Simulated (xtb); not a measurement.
# CH4F2NSi (SMILES C[N][SiH](F)F) at GFN1-xTB

Aim: a structure relaxation of CH4F2NSi. 

Program for the calculation: xtb 6.7.1.

1 further run of the same task is left out (set aside as unsound or not needed).

**1. The system as given**

CH4F2NSi: 9 atoms, total charge 0, spin state doublet. SMILES: `C[N][SiH](F)F`. All atoms were displaced at random from a relaxed shape. The run starts from this shape.

Bond lengths: C1–N2 1.448 Å, N2–Si3 1.766 Å, Si3–F4 1.564 Å, Si3–F5 1.555 Å, C1–H6 1.136 Å, C1–H7 0.993 Å, C1–H8 0.962 Å, Si3–H9 1.473 Å. Some angles: C1–N2–Si3 137.2°, N2–Si3–F4 112.8°, N2–Si3–F5 102.9°, F4–Si3–F5 104.7°, N2–C1–H6 102.7°, N2–C1–H7 109.7°, N2–C1–H8 114.4°, N2–Si3–H9 119.4°, F4–Si3–H9 104.3°, F5–Si3–H9 112.1°.

**2. A structure relaxation at GFN1-xTB**

coord reads:

```
$coord
      0.296838179656     -2.822230378084     -0.683211583097  c
      1.162219361167     -0.285008494116     -0.137194116648  n
     -0.207359647655      2.649414923987      0.668944150856  si
     -2.151094144923      3.598851123521     -1.345371617166  f
      2.056815708565      4.509207786798      0.452268153407  f
     -0.414303555563     -3.500320803383      1.224637015064  h
      1.744368391120     -3.876640863841     -1.241153221393  h
     -1.027368504914     -2.913371869074     -1.926519092272  h
     -1.548460483780      2.910159334662      3.095163522263  h
$end
```

Launch:

```sh
xtb coord --gfn 1 -o extreme --uhf 1 > coord.out
```

Output:

```text
* xtb version 6.7.1
[...]
          :  # basis functions                  34          :
[...]
          :  # electrons                        31          :
[...]
          :  Hamiltonian                  GFN1-xTB          :
[...]
          :  net charge                          0          :
          :  unpaired electrons                  1          :
[...]
   *** convergence criteria satisfied after 10 iterations ***
[...]
   *** GEOMETRY OPTIMIZATION CONVERGED AFTER 44 ITERATIONS ***
[...]
   *** convergence criteria satisfied after 3 iterations ***
[...]
         ::                     SUMMARY                     ::
         :::::::::::::::::::::::::::::::::::::::::::::::::::::
         :: total energy             -19.716545073918 Eh    ::
         :: gradient norm              0.000024540112 Eh/a0 ::
         :: HOMO-LUMO gap              6.778487887892 eV    ::
         ::.................................................::
         :: SCC energy               -19.835930486527 Eh    ::
         :: -> electrostatic           0.036407587457 Eh    ::
         :: repulsion energy           0.121714886091 Eh    ::
         :: dispersion energy         -0.002329473482 Eh    ::
         :: halogen bond corr.         0.000000000000 Eh    ::
         :: add. restraining           0.000000000000 Eh    ::
         :: total charge              -0.000000000000 e     ::
         :::::::::::::::::::::::::::::::::::::::::::::::::::::
[...]
        16        1.0684           -0.4032556             -10.9731 (HOMO)
        17                         -0.1541508              -4.1947 (LUMO)
[...]
     #   Z sym  total        # sym  WBO       # sym  WBO       # sym  WBO
 ---------------------------------------------------------------------------
     1   6 c    3.969 --     2 n    1.073     6 h    0.978     7 h    0.943
                             8 h    0.929
     2   7 n    2.635 --     3 si   1.397     1 c    1.073
     3  14 si   4.894 --     2 n    1.397     5 f    1.252     4 f    1.251
                             9 h    0.943
     4   9 f    1.319 --     3 si   1.251
     5   9 f    1.320 --     3 si   1.252
     6   1 h    1.001 --     1 c    0.978
     7   1 h    0.999 --     1 c    0.943
     8   1 h    0.995 --     1 c    0.929
     9   1 h    0.991 --     3 si   0.943
 ---------------------------------------------------------------------------
[...]
          | TOTAL ENERGY              -19.716545073918 Eh   |
          | GRADIENT NORM               0.000024540112 Eh/α |
          | HOMO-LUMO GAP               6.778487887892 eV   |
           -------------------------------------------------
[...]
```

Standard error:

```text
normal termination of xtb
```

Wall time 0.21 s (1 thread of Intel Xeon 6975P-C (Granite Rapids), shared host).

Step by step:

```tsv
step	energy from the first frame kept (eV)
0	0.0000
2	-0.7445
4	-0.8087
6	-0.8556
8	-0.8724
10	-0.8807
12	-0.8821
14	-0.8823
16	-0.8823
18	-0.8823
20	-0.8823
22	-0.8823
24	-0.8823
26	-0.8823
28	-0.8824
30	-0.8824
32	-0.8824
34	-0.8824
36	-0.8824
38	-0.8824
40	-0.8824
42	-0.8824
43	-0.8824
```

After the run. Bond lengths: C1–N2 1.402 Å, N2–Si3 1.674 Å, Si3–F4 1.585 Å, Si3–F5 1.585 Å, C1–H6 1.096 Å, C1–H7 1.098 Å, C1–H8 1.098 Å, Si3–H9 1.428 Å. Some angles: C1–N2–Si3 168.0°, N2–Si3–F4 108.0°, N2–Si3–F5 108.1°, F4–Si3–F5 108.1°, N2–C1–H6 113.5°, N2–C1–H7 110.0°, N2–C1–H8 108.8°, N2–Si3–H9 118.0°, F4–Si3–H9 107.2°, F5–Si3–H9 107.2°.

**3. What came out**

At GFN1-xTB:

| quantity | value |
| --- | --- |
| total energy at the end | -19.71655 Eh |
| dipole moment | 3.26 D |
| HOMO energy (partly filled) | -10.97 eV |
| LUMO energy | -4.19 eV |
| dispersion energy | -6.12 kJ/mol |

In words: At the final geometry: Bond lengths: C1–N2 1.402 Å, N2–Si3 1.674 Å, Si3–F4 1.585 Å, Si3–F5 1.585 Å, C1–H6 1.096 Å, C1–H7 1.098 Å, C1–H8 1.098 Å, Si3–H9 1.428 Å. Some angles: C1–N2–Si3 168.0°, N2–Si3–F4 108.0°, N2–Si3–F5 108.1°, F4–Si3–F5 108.1°, N2–C1–H6 113.5°, N2–C1–H7 110.0°, N2–C1–H8 108.8°, N2–Si3–H9 118.0°, F4–Si3–H9 107.2°, F5–Si3–H9 107.2°. The optimisation took 44 steps and changed the energy by -0.882 eV.
